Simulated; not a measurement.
Task: a rigid scan of one bond angle of BrH₅OSi₂, SMILES O[SiH]([SiH3])Br, with the program, Python API. Give the script and its output. Level of theory (for the species named): B3LYP, def2-SVP basis, multiplicity 1, D4 dispersion.

```yaml
atoms:
  - { symbol: O, position_ang: [0.6047, 1.3354, -1.3648] }
  - { symbol: Si, position_ang: [-0.1727, 0.8853, 0.0360] }
  - { symbol: Si, position_ang: [0.3022, -1.3075, 0.5469] }
  - { symbol: Br, position_ang: [-2.2739, 1.1364, -0.2871] }
  - { symbol: H, position_ang: [-0.0389, 1.4891, -2.1513] }
  - { symbol: H, position_ang: [0.2525, 1.8197, 1.1246] }
  - { symbol: H, position_ang: [1.8244, -1.4867, 0.7795] }
  - { symbol: H, position_ang: [-0.0467, -2.2030, -0.5470] }
  - { symbol: H, position_ang: [-0.3631, -1.7151, 1.8462] }
```

Script `bend.py`:
```python
import warnings

import dft as az
from ase import Atoms

config = {
    'basis': 'def2-SVP',
    'xc': 'b3lyp',
    'vdw': 'd4',
    'force_tol': 0.02,
}

warnings.simplefilter('ignore', az.DeckWarning)

atoms = Atoms(['O', 'Si', 'Si', 'Br', 'H', 'H', 'H', 'H', 'H'], positions=[
    [0.6047, 1.3354, -1.3648],
    [-0.1727, 0.8853, 0.036],
    [0.3022, -1.3075, 0.5469],
    [-2.2739, 1.1364, -0.2871],
    [-0.0389, 1.4891, -2.1513],
    [0.2525, 1.8197, 1.1246],
    [1.8244, -1.4867, 0.7795],
    [-0.0467, -2.203, -0.547],
    [-0.3631, -1.7151, 1.8462],
])

first = az.Crystal.molecule_from_ase(atoms).calculation()
first = first.basis(gaussian=config['basis']).functional(config['xc'], dispersion=config['vdw'])
first = first.relax(force_tolerance=config['force_tol'], max_steps=80)
atoms.positions = first.run(threads=1).report['positions_ang']

rows = []
for angle in [90, 100, 110, 120, 135, 150, 165, 179]:
    bent = atoms.copy()
    bent.set_angle(1, 0, 4, angle, indices=[4])
    base = (
        az.Crystal.molecule_from_ase(bent).calculation()
        .basis(gaussian=config['basis'])
        .functional(config['xc'], dispersion=config['vdw'])
    )
    rows.append((angle, base.run(threads=1).report['free_energy_ev']))
floor = min(e for _, e in rows)
for angle, e in rows:
    print(f'angle Si1-O0-H4 = {angle:3d} deg   {1000 * (e - floor):9.1f} meV')
```

Output of `python bend.py`:
```text
angle Si1-O0-H4 =  90 deg       347.4 meV
angle Si1-O0-H4 = 100 deg       126.1 meV
angle Si1-O0-H4 = 110 deg        20.0 meV
angle Si1-O0-H4 = 120 deg         0.0 meV
angle Si1-O0-H4 = 135 deg        74.2 meV
angle Si1-O0-H4 = 150 deg       205.0 meV
angle Si1-O0-H4 = 165 deg       325.8 meV
angle Si1-O0-H4 = 179 deg       385.6 meV
```

What to keep in mind:
- These settings explore the input space; basis and method may be short of convergence.
- The scan is rigid, and the energies are electronic, in a modest basis. The zero is the lowest point of the grid, which needn't be the minimum.
- b3lyp holds the VWN-RPA fit, as in Gaussian; the form of ORCA and Turbomole is b3lyp5.
- The whole script took 2 min on 1 thread of Arm Neoverse V1 (shared host), peak memory 0.31 GiB.
